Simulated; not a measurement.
# C3H4Se: rigid scan of one bond length

Wanted for C3H4Se: a rigid scan of one bond length.

Program: an electronic-structure code through its Python package. Level of theory: B3LYP+D4/def2-SVP. These are calculated values, not measurements.

### 1 The system

Bond lengths: C1–C2 1.238 Å, C2–C3 1.281 Å, C3–Se4 1.892 Å, C1–H5 1.133 Å, C1–H6 1.122 Å, C3–H7 1.134 Å, Se4–H8 1.559 Å. Angles: C1–C2–C3 179.4°, C2–C1–H5 121.6°, C2–C1–H6 124.0°, H5–C1–H6 114.4°, C2–C3–Se4 123.1°, C2–C3–H7 119.6°, Se4–C3–H7 117.1°, C3–Se4–H8 88.3°.

No structure file is read: the coordinates are typed or built in the script.

### 2 The script

Contents of run_scan.py:

```python
import dft as az
import matplotlib.pyplot as plt
import numpy as np

BASIS = "def2-SVP"
XC = "b3lyp"
DISPERSION = "d4"

GEOMETRY = """
C    -0.53450    1.48430   -0.34100
C     0.08780    0.47020    0.00120
C     0.73300   -0.58200    0.34280
Se    0.60420   -2.22120   -0.59330
H    -1.33020    1.44910   -1.14680
H    -0.39400    2.49450    0.12760
H     1.48460   -0.52810    1.18970
H    -0.55870   -2.62380    0.36410
"""

geometry = az.Crystal.molecule()
for line in GEOMETRY.strip().splitlines():
    symbol, *xyz = line.split()
    geometry = geometry.atom(symbol, [float(v) for v in xyz])

symbols = [site.symbol for site in geometry.cartesian_sites]
start = np.array([site.position_ang for site in geometry.cartesian_sites])
axis = (start[5] - start[0]) / np.linalg.norm(start[5] - start[0])
moving = [5]
lengths, energies = [0.95, 1.03, 1.12, 1.23, 1.4, 1.68, 2.02, 2.47], []
for length in lengths:
    xyz = start.copy()
    xyz[moving] += (length - np.linalg.norm(start[5] - start[0])) * axis
    point = az.Crystal.molecule()
    for symbol, place in zip(symbols, xyz):
        point = point.atom(symbol, place.tolist())
    base = point.calculation()
    base = base.basis(gaussian=BASIS)
    base = base.functional(XC, dispersion=DISPERSION)
    summary = base.run(threads=1, pin="off").report
    energies.append(summary["free_energy_ev"])
    print(f"r = {length:6.3f} A  E = {energies[-1]:.5f} eV  <S^2> = {abs(summary['mean_field']['state']['spin_squared']):.3f}")

print("energy above the lowest point (eV):", [round(e - min(energies), 3) for e in energies])
plt.figure(figsize=(4.5, 3))
plt.plot(lengths, np.array(energies) - min(energies), "o-")
plt.xlabel("bond length (A)")
plt.ylabel("E - E(min) (eV)")
plt.tight_layout()
plt.savefig("scan.png", dpi=100)
```

### 3 The input behind the calls

The engine receives this input (first run):

```yaml
crystal:
  periodic: [false, false, false]
  atoms:
    - { symbol: C, position_ang: [-0.5345, 1.4843, -0.341] }
    - { symbol: C, position_ang: [0.0878, 0.4702, 0.0012] }
    - { symbol: C, position_ang: [0.733, -0.582, 0.3428] }
    - { symbol: Se, position_ang: [0.6042, -2.2212, -0.5933] }
    - { symbol: H, position_ang: [-1.3302, 1.4491, -1.1468] }
    - { symbol: H, position_ang: [-0.4155830084686387, 2.3393174010318942, 0.055615674246234106] }
    - { symbol: H, position_ang: [1.4846, -0.5281, 1.1897] }
    - { symbol: H, position_ang: [-0.5587, -2.6238, 0.3641] }
basis:
  gaussian:
    orbitals: def2-SVP
hamiltonian:
  xc: b3lyp
  dispersion: d4
```

### 4 Launch

On the command line:

```console
> python run_scan.py
```

Output:

```text
r =  0.950 A  E = -68511.44732 eV  <S^2> = 0.000
r =  1.030 A  E = -68511.85517 eV  <S^2> = 0.000
r =  1.120 A  E = -68511.93568 eV  <S^2> = 0.000
r =  1.230 A  E = -68511.71567 eV  <S^2> = 0.000
r =  1.400 A  E = -68511.06509 eV  <S^2> = 0.000
r =  1.680 A  E = -68509.88821 eV  <S^2> = 0.000
r =  2.020 A  E = -68508.86732 eV  <S^2> = 0.000
r =  2.470 A  E = -68508.20381 eV  <S^2> = 0.000
energy above the lowest point (eV): [0.488, 0.081, 0.0, 0.22, 0.871, 2.047, 3.068, 3.732]
```

It took 30 s on 1 thread of Arm Neoverse V1, shared host; peak memory 0.29 GiB.

### 5 Inputs of later runs

The engine's inputs for some of the other runs:

Run 2, against run 1:

```diff
@@ -9 +9 @@
-    - { symbol: H, position_ang: [-0.4155830084686387, 2.3393174010318942, 0.055615674246234106] }
+    - { symbol: H, position_ang: [-0.40556894602389254, 2.4113188663819485, 0.08901488891960121] }
```

Run 5, against run 1:

```diff
@@ -9 +9 @@
-    - { symbol: H, position_ang: [-0.4155830084686387, 2.3393174010318942, 0.055615674246234106] }
+    - { symbol: H, position_ang: [-0.3592539072169413, 2.7443256436259493, 0.24348625678392394] }
```

Run 8, against run 1:

```diff
@@ -9 +9 @@
-    - { symbol: H, position_ang: [-0.4155830084686387, 2.3393174010318942, 0.055615674246234106] }
+    - { symbol: H, position_ang: [-0.2253158220184607, 3.7073452426829254, 0.6902007530402088] }
```

### 6 Run by run

One row for each of the 8 runs:

```csv
run,distance (Å),energy from run 3 (eV),SCF cycles,CPU time (s)
1,0.95,0.4884,22,3.6
2,1.03,0.0805,21,3.6
3,1.12,0.0000,21,3.6
4,1.23,0.2200,20,3.5
5,1.40,0.8706,20,3.5
6,1.68,2.0475,22,3.5
7,2.02,3.0684,24,3.5
8,2.47,3.7319,20,4
```

### 7 What came out

| quantity | value |
| --- | --- |
| runs compared | 8 |
| range of energy | 3.732 eV |
| lowest point, distance (Å) | 1.12 |

**Reading.** The lowest point, at 1.12, lies inside the range. The ends stand 0.488 and 3.73 eV above it. The distance scanned is the script's pair 0, 5. What to keep in mind:
- The rest of the molecule is held rigid at a force-field or estimated start geometry, and the basis set is modest; single-reference methods fail as a bond breaks.
- b3lyp holds the VWN-RPA fit, as in Gaussian; the form of ORCA and Turbomole is b3lyp5.
- The orbitals are restricted, so S² is zero by construction.
